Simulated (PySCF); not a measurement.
# CH4Te (methanetellurol(7ci,8ci,9ci)): a chain of runs, part 2 of 2

PySCF 2.14.0. Earlier steps stand in the parts before.

## Step 4: Outcome

The summary covers parts 1 to 2.

```
                                            quantity                value
run 1, B1B95-D3(BJ)/BFD-VDZ: total energy at the end         -16.10504 Eh
          run 1, B1B95-D3(BJ)/BFD-VDZ: dipole moment               1.25 D
            run 1, B1B95-D3(BJ)/BFD-VDZ: HOMO energy             -5.92 eV
            run 1, B1B95-D3(BJ)/BFD-VDZ: LUMO energy             -0.31 eV
          run 1, B1B95-D3(BJ)/BFD-VDZ: HOMO–LUMO gap              5.61 eV
      run 1, B1B95-D3(BJ)/BFD-VDZ: dispersion energy        -14.23 kJ/mol
                         run 2, B1B95-D3(BJ)/BFD-VDZ  no result (timeout)
```

What this shows: The optimisation (run 1, B1B95-D3(BJ)/BFD-VDZ) took 12 steps and changed the energy by -0.274 eV. 1 of the 2 runs did not end normally.

Cost: of two timed runs behind this (inputs of 6 atoms; 1 unconverged or failed), the shorter lasted 66 s of wall time and the longer 6.4 min, on one thread of Arm Neoverse V2. The hosts were shared, so the times are rough.
